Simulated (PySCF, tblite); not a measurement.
# C₅H₄BrN₃: geometry, infrared bands and NMR shifts

Wanted: the infrared bands and NMR shifts of C₅H₄BrN₃ (`C#CCn1cnnc1Br`), by calculation.

Programs: tblite 0.8.0 and PySCF 2.14.0, with density-fitted response routines of our own. Each step states its level of theory. These are calculated values for one molecule in the gas phase, unless marked as measured. Atoms count from 0, in the outputs and in this text.

## (1) The molecule as given

13 atoms, charge 0, multiplicity 1; geometry from: force field or distance geometry start.

Bonds of the start (Å): C0–C1 1.20, C1–C2 1.47, C2–N3 1.46, N3–C4 1.36, C4–N5 1.32, N5–N6 1.38, N6–C7 1.32, C7–Br8 1.91, C7–N3 1.35, C0–H9 1.06, C2–H10 1.09, C2–H11 1.09, C4–H12 1.08.

## (2) Optimising the geometry with GFN2-xTB

Job settings and geometry (Å):

```
{"job": {"kind": "relax", "xc": "GFN2-xTB", "basis": "xTB"}, "charge": 0, "multiplicity": 1}
C      2.625700     0.499700    -0.981900
C      1.774700     0.101600    -0.231300
C      0.764600    -0.404300     0.707800
N     -0.583200    -0.059800     0.261800
C     -1.327100     0.987800     0.708400
N     -2.512800     0.954100     0.128200
N     -2.536000    -0.142200    -0.702100
C     -1.365600    -0.744800    -0.605600
Br    -0.919300    -2.327100    -1.581600
H      3.352200     0.861800    -1.655800
H      0.812900    -1.489800     0.815600
H      0.894600     0.029900     1.702400
H     -0.985000     1.733500     1.416400
```

Command:

```sh
$ OMP_NUM_THREADS=1 python probes_run.py task.json out
```

One launch serves the whole session: the jobs run in the order shown.

Standard output:

```text
step      E/eV     max force
  0    -694.15759    1.590
  1    -694.24441    0.946
  2    -694.26699    1.684
  3    -694.30212    0.787
  4    -694.31593    0.224
  5    -694.31923    0.170
  6    -694.32118    0.147
  7    -694.32441    0.109
  8    -694.32520    0.072
  9    -694.32581    0.066
 10    -694.32652    0.081
 11    -694.32745    0.092
 12    -694.32839    0.081
 13    -694.32925    0.093
 14    -694.32995    0.077
 15    -694.33050    0.053
 16    -694.33088    0.053
 17    -694.33118    0.058
 18    -694.33153    0.057
 19    -694.33196    0.051
 20    -694.33235    0.042
 21    -694.33261    0.038
 22    -694.33279    0.043
 23    -694.33300    0.048
 24    -694.33329    0.052
 25    -694.33362    0.048
 26    -694.33390    0.053
 27    -694.33410    0.042
 28    -694.33426    0.036
 29    -694.33442    0.038
 30    -694.33459    0.035
 31    -694.33479    0.038
 32    -694.33504    0.042
 33    -694.33535    0.051
 34    -694.33564    0.044
 35    -694.33583    0.032
 36    -694.33592    0.026
 37    -694.33598    0.020
 38    -694.33603    0.018
 39    -694.33607    0.014
 40    -694.33611    0.017
 41    -694.33614    0.016
 42    -694.33618    0.017
 43    -694.33621    0.013
 44    -694.33622    0.011
 45    -694.33624    0.009
```

Step by step: (not every step is listed)

| step | energy from step 0 (eV) | largest force (eV/Å) |
| --- | --- | --- |
| 0 | 0.0000 | 1.5905 |
| 1 | -0.0868 | 0.9458 |
| 2 | -0.1094 | 1.6840 |
| 3 | -0.1445 | 0.7872 |
| 4 | -0.1583 | 0.2241 |
| 5 | -0.1616 | 0.1697 |
| 6 | -0.1636 | 0.1474 |
| 7 | -0.1668 | 0.1087 |
| 8 | -0.1676 | 0.0724 |
| 11 | -0.1699 | 0.0921 |
| 14 | -0.1724 | 0.0773 |
| 17 | -0.1736 | 0.0581 |
| 20 | -0.1748 | 0.0422 |
| 23 | -0.1754 | 0.0478 |
| 26 | -0.1763 | 0.0526 |
| 29 | -0.1768 | 0.0380 |
| 32 | -0.1775 | 0.0416 |
| 35 | -0.1782 | 0.0319 |
| 38 | -0.1784 | 0.0177 |
| 40 | -0.1785 | 0.0170 |
| 41 | -0.1785 | 0.0163 |
| 42 | -0.1786 | 0.0165 |
| 43 | -0.1786 | 0.0132 |
| 44 | -0.1786 | 0.0108 |
| 45 | -0.1786 | 0.0090 |

Close pairs (by a distance rule), those that changed most:

| bond | before (Å) | after (Å) | change (Å) |
| --- | --- | --- | --- |
| C7–Br8 | 1.912 | 1.858 | -0.054 |
| N5–N6 | 1.375 | 1.339 | -0.037 |
| C4–N5 | 1.320 | 1.299 | -0.022 |
| N6–C7 | 1.320 | 1.299 | -0.021 |
| C2–N3 | 1.461 | 1.444 | -0.016 |
| C1–C2 | 1.469 | 1.453 | -0.016 |
| C4–H12 | 1.084 | 1.070 | -0.014 |
| N3–C7 | 1.354 | 1.367 | +0.012 |

The end geometry stands in the next job.

## (3) Vibrational analysis with GFN2-xTB

Job settings and geometry (Å):

```
{"job": {"kind": "ir", "xc": "GFN2-xTB", "basis": "xTB"}, "charge": 0, "multiplicity": 1}
C      2.512585     0.510512    -1.001744
C      1.755421     0.068484    -0.188605
C      0.766874    -0.445718     0.744360
N     -0.566326    -0.087748     0.319049
C     -1.321884     0.984378     0.681640
N     -2.451492     0.989245     0.040590
N     -2.476990    -0.074238    -0.772198
C     -1.355421    -0.708008    -0.608458
Br    -0.839260    -2.268199    -1.474763
H      3.205551     0.882300    -1.695763
H      0.845629    -1.538081     0.795037
H      0.936886    -0.026247     1.740940
H     -1.015959     1.713806     1.402187
```

Standard output:

```text
mode    cm-1     km/mol
  1      13.5      0.29
  2      85.6      2.96
  3     174.8      2.35
  4     190.2      0.07
  5     258.3      4.27
  6     284.9      3.09
  7     322.5     10.84
  8     387.3      1.21
  9     457.2      1.88
 10     633.0     15.61
 11     647.4     25.07
 12     653.9     11.50
 13     666.9      0.33
 14     763.6     15.89
 15     807.0      2.02
 16     927.1      7.42
 17     946.0     13.16
 18     986.8      0.69
 19    1074.0     16.57
 20    1094.3     15.68
 21    1145.0     10.53
 22    1181.9      3.43
 23    1293.2      5.04
 24    1319.0     32.98
 25    1393.0     18.29
 26    1413.8     20.78
 27    1464.0     55.92
 28    1477.7    114.78
 29    2294.6      1.14
 30    2937.0      8.13
 31    2958.4      9.36
 32    3193.7      4.35
 33    3401.1     16.01
```

Which atoms move in the most intense modes:

| cm⁻¹ | km/mol | atoms |
| --- | --- | --- |
| 647 | 25.1 | H9 82 %, C0 12 % |
| 1074 | 16.6 | C7 41 %, C4 27 % |
| 1319 | 33.0 | N3 44 %, C7 18 %, H11 15 %, C4 12 % |
| 1393 | 18.3 | N3 46 %, C2 10 % |
| 1414 | 20.8 | H10 39 %, H11 38 % |
| 1464 | 55.9 | C7 49 %, N6 34 % |
| 1478 | 114.8 | C4 50 %, N5 30 % |
| 3401 | 16.0 | H9 86 %, C0 13 % |

## (4) Shielding tensors: PBE0/pcSseg-1

The job, as its differences from that of step 3:

```diff
@@ -1,2 +1,2 @@
-{"job": {"kind": "ir", "xc": "GFN2-xTB", "basis": "xTB"}, "charge": 0, "multiplicity": 1}
+{"job": {"kind": "nmr", "xc": "PBE0", "basis": "pcSseg-1"}, "charge": 0, "multiplicity": 1}
 C      2.512585     0.510512    -1.001744
```

With the program's defaults for keys left out, this is: GIAO PBE0/pcSseg-1 NMR shielding, non-relativistic, gas phase.

Standard output:

```text
coarse grid: 58480 points
cycle   1  E = -2930.1164436987  dE =  7.018e-01  |g| = 8.946e-01  |ddm| = 3.866e+00
cycle   2  E = -2929.9222200505  dE =  1.942e-01  |g| = 1.166e+00  |ddm| = 1.633e+00
cycle   3  E = -2930.1667262475  dE = -2.445e-01  |g| = 4.495e-01  |ddm| = 1.319e+00
cycle   4  E = -2930.2088674032  dE = -4.214e-02  |g| = 9.509e-02  |ddm| = 3.756e-01
cycle   5  E = -2930.2101324149  dE = -1.265e-03  |g| = 5.223e-02  |ddm| = 9.696e-02
cycle   6  E = -2930.2107596755  dE = -6.273e-04  |g| = 1.057e-02  |ddm| = 3.933e-02
cycle   7  E = -2930.2107831855  dE = -2.351e-05  |g| = 3.901e-03  |ddm| = 1.015e-02
cycle   8  E = -2930.2107863409  dE = -3.155e-06  |g| = 8.654e-04  |ddm| = 3.155e-03
final grid: 123584 points
cycle   9  E = -2930.2107633472  dE =  2.593e-07  |g| = 1.401e-03  |ddm| = 2.848e-03
cycle  10  E = -2930.2107621963  dE =  1.151e-06  |g| = 2.608e-03  |ddm| = 3.098e-03
cycle  11  E = -2930.2107637886  dE = -1.592e-06  |g| = 3.145e-04  |ddm| = 2.053e-03
cycle  12  E = -2930.2107638116  dE = -2.302e-08  |g| = 4.561e-05  |ddm| = 2.441e-04
cycle  13  E = -2930.2107638121  dE = -5.016e-10  |g| = 7.007e-06  |ddm| = 4.885e-05
converged SCF energy = -2930.2107638121

GIAO shielding tensors (ppm)
atom      isotropic    diamagn.    paramagn.     s11        s22        s33       span
  0 C      104.138     255.692    -151.554     32.964     36.152    243.298    210.334
  1 C      105.233     266.096    -160.863      6.232     13.011    296.456    290.224
  2 C      150.788     242.446     -91.657    132.566    147.001    172.798     40.232
  3 N       66.068     332.139    -266.071    -44.567     85.706    157.065    201.632
  4 C       39.146     250.206    -211.059    -48.373     59.652    106.159    154.532
  5 N     -104.513     327.442    -431.955   -361.417   -131.397    179.274    540.691
  6 N     -101.016     326.253    -427.269   -338.243   -125.171    160.364    498.607
  7 C       38.680     248.115    -209.435    -45.216     68.057     93.199    138.415
  8 Br    2169.384    3120.508    -951.124   1573.431   2046.955   2887.766   1314.335
  9 H       29.829      33.288      -3.460     24.476     24.985     40.025     15.549
 10 H       26.818      26.492       0.326     22.364     27.736     30.354      7.990
 11 H       27.082      27.001       0.081     21.909     26.115     33.223     11.314
 12 H       23.751      30.036      -6.286     20.864     22.985     27.403      6.540
```

Run time: 2.5 min. Hardware: 1 thread, shared host.

The references, computed at this level on geometries of the same kind, shield at (ppm): ¹H TMS 31.72, ¹³C TMS 186.9, ¹⁵N NH3 267.7, ⁷⁹Br HBr 2622. Their shielding less the atom's gives the shift. The references are single molecules in the gas phase, so shifts against H2O, NH3, PH3, H3PO4 or CFCl3 are not on the usual liquid scales and can be off by tens of ppm. Atoms listed in one row are averaged.

| atoms | environment | σ (ppm) | δ (ppm) | δ scaled to CDCl3 |
| --- | --- | --- | --- | --- |
| C7 | aromatic carbon bearing bromine | 38.7 | 148.2 | 127.9 |
| C4 | aromatic CH between two ring heteroatoms | 39.1 | 147.8 | 142.3 |
| C0 | terminal alkyne carbon | 104.1 | 82.8 | 78.9 |
| C1 | alkyne carbon | 105.2 | 81.7 | 77.8 |
| C2 | propargylic sp3 CH2 bonded to N | 150.8 | 36.1 | 33.4 |
| H12 | hydrogen on an aromatic CH between two ring heteroatoms | 23.75 | 7.97 | 7.62 |
| H10, H11 | hydrogen on a propargylic sp3 CH2 bonded to N | 26.95 | 4.77 | 4.60 |
| H9 | hydrogen on a terminal alkyne carbon | 29.83 | 1.89 | 1.89 |
| N5 | pyridine-type nitrogen of an azole | -104.5 | 372.2 | – |
| N6 | pyridine-type nitrogen of an azole | -101.0 | 368.7 | – |
| N3 | pyrrole-type ring nitrogen | 66.1 | 201.7 | – |
| Br8 | bromine bonded to C | 2169 | 453 | – |

The scaled column applies a straight-line fit of computed shieldings to shifts measured in CDCl3, with any fitted terms for Cl, Br or S neighbours (root-mean-square error 0.16 ppm for H, 1.9 ppm for C).

The run also stored atomic charges by several schemes (e):

| atoms | Mulliken | IAO | Hirshfeld | ESP fit |
| --- | --- | --- | --- | --- |
| C0 | -0.28 | -0.20 | -0.09 | -0.62 |
| C1 | 0.10 | -0.05 | -0.05 | 0.37 |
| C2 | 0.11 | -0.17 | 0.01 | -0.73 |
| N3 | -0.62 | -0.10 | -0.01 | 0.31 |
| C4 | 0.30 | 0.02 | 0.04 | 0.18 |
| N5 | -0.25 | -0.20 | -0.15 | -0.34 |
| N6 | -0.26 | -0.21 | -0.16 | -0.27 |
| C7 | 0.42 | 0.07 | 0.07 | 0.11 |
| Br8 | -0.03 | 0.08 | 0.04 | 0.01 |

Mayer bond orders: C0–C1 2.60, C1–C2 1.05, C2–N3 0.92, N3–C4 1.14, C4–N5 1.63, N5–N6 1.22, N6–C7 1.59, C7–Br8 1.03, C7–N3 1.08.

Ring of atoms N3, C4, N5, N6, C7: NICS(0) -11.4, NICS(1) -10.8, NICS(1)zz -27.8 ppm (means of both faces).

The fields below are evaluated on a grid from the run's orbitals.

Frontier orbitals at PBE0/pcSseg-1, with the share of their density that lies nearest to each atom:

| orbital | energy (eV) | lies on |
| --- | --- | --- |
| HOMO | -7.52 | Br8 28 %; C4, C7 about 19 % each; N5, N6 about 14 % each |
| LUMO | -0.33 | C7 18 %; C4 13 %; N3 12 % |

ELF in a plane through or near 6 of the atoms.

Ten even steps from '0' (0.00) to '9' (1.00):
```
0000000000000000000000000000
0000000000000000000000000000
0000000000000000000000000000
0000000000000000000000000000
0000000000000018995000000000
0000000000000049998000000000
0000000110000039998100000000
0000013454200005866323100000
0000025787641147417765300000
0000135884184563733453100000
0000035884362477722331000000
0000024677520036338774100000
0000002443000137336465200000
0000000000026755751011000000
0000000000168735274000000000
0000000000268724387300000000
0000000000035777887400000000
0000000000001245654100000000
0000000000000001110000000000
0000000000000000000000000000
```
The map spans 12.0 Å across and 10.7 Å up, centred on the molecule. Atoms in the plane (x, y in Å): C1 (-1.8, 0.1), N3 (0.6, 0.1), C4 (1.4, 1.0), C7 (1.2, -1.1), Br8 (0.6, -2.8), H12 (1.2, 2.1).

log10 of the density (e/Å³) in the same plane.

Ten even steps from ' ' (-4.0) to '@' (1.6):
```
                                                        
                                                        
                                                        
                            ....::::....                
                        ....::--====--::..              
            ............::::==++++++==--::..            
        ....::--------------==**####**==----::          
      ..::----====++========++**####**++++==--::        
      ..--====++********++++**########****==--::..      
      ::--==++**##%%%%##****##%%##********++==::..      
    ..::--==++**######******######******++==--::        
      ..::--==++****++++++++**##%%####****==--::        
      ..::----============++**######****++==--::        
          ..::::------==++**######**++====--::..        
              ....::--==**##%%@@##**++==--::..          
                  ::--==++##%%@@##**++==--..            
                  ..--==++********++==--::              
                    ..----==++++++==----..              
                      ..::::--------::..                
                          ..........                    
```
The map spans 12.0 Å across and 10.7 Å up, centred on the molecule. Atoms in the plane (x, y in Å): C1 (-1.8, 0.1), N3 (0.6, 0.1), C4 (1.4, 1.0), C7 (1.2, -1.1), Br8 (0.6, -2.8), H12 (1.2, 2.1).

On the surface of density 0.002 e/bohr³ the electrostatic potential runs from -2.08 V near N6 to 1.88 V near H11.

## (5) Results

| quantity | value |
| --- | --- |
| strongest single infrared mode (GFN2-xTB) | 1478 cm⁻¹, 115 km/mol |
| zero-point energy (GFN2-xTB) | 52.7 kcal/mol |
| ¹³C shifts against TMS (PBE0/pcSseg-1) | 148.2, 147.8, 82.8, 81.7, 36.1 ppm |
| ¹H shifts against TMS (PBE0/pcSseg-1, means over atoms taken as alike) | 7.97, 4.77, 1.89 ppm |
| ¹⁵N shifts against NH3 (PBE0/pcSseg-1) | 372.2, 368.7, 201.7 ppm |
| ⁷⁹Br shifts against HBr (PBE0/pcSseg-1) | 453 ppm |
| surface potential, least and greatest | -2.08 V and 1.88 V |

What this shows: Relaxing lowered the energy by 0.179 eV in 45 steps; the close pair that moved most is C7–Br8, from 1.912 to 1.858 Å. No mode is imaginary among the 33: a minimum at this level. The strongest single mode, at 1478 cm⁻¹, moves mainly C4 and N5. Unscaled tight-binding wavenumbers are off by several per cent, some by more. Its intensities can rank the bands wrongly. C7 stands next to heavy halogen, whose spin-orbit shielding this run leaves out, so the computed shift lies too far downfield, most of all for carbon beside Br or I. The most deshielded hydrogen is H12 (hydrogen on an aromatic CH between two ring heteroatoms), at 7.97 ppm: aromatic region. At PBE0/pcSseg-1: The largest span, 1314 ppm, is at Br8, where the paramagnetic term is -951 ppm. NICS(1)zz of -28 ppm above the planar ring from N3 marks a diatropic (aromatic) ring current. At PBE0/pcSseg-1, counted by nearest atom on the grid, the HOMO lies on Br8 28 %; C4, C7 about 19 % each, the LUMO on C7 18 %; C4 13 %. Spin-orbit coupling is left out, which matters for shieldings and couplings at and beside the heavy atoms.
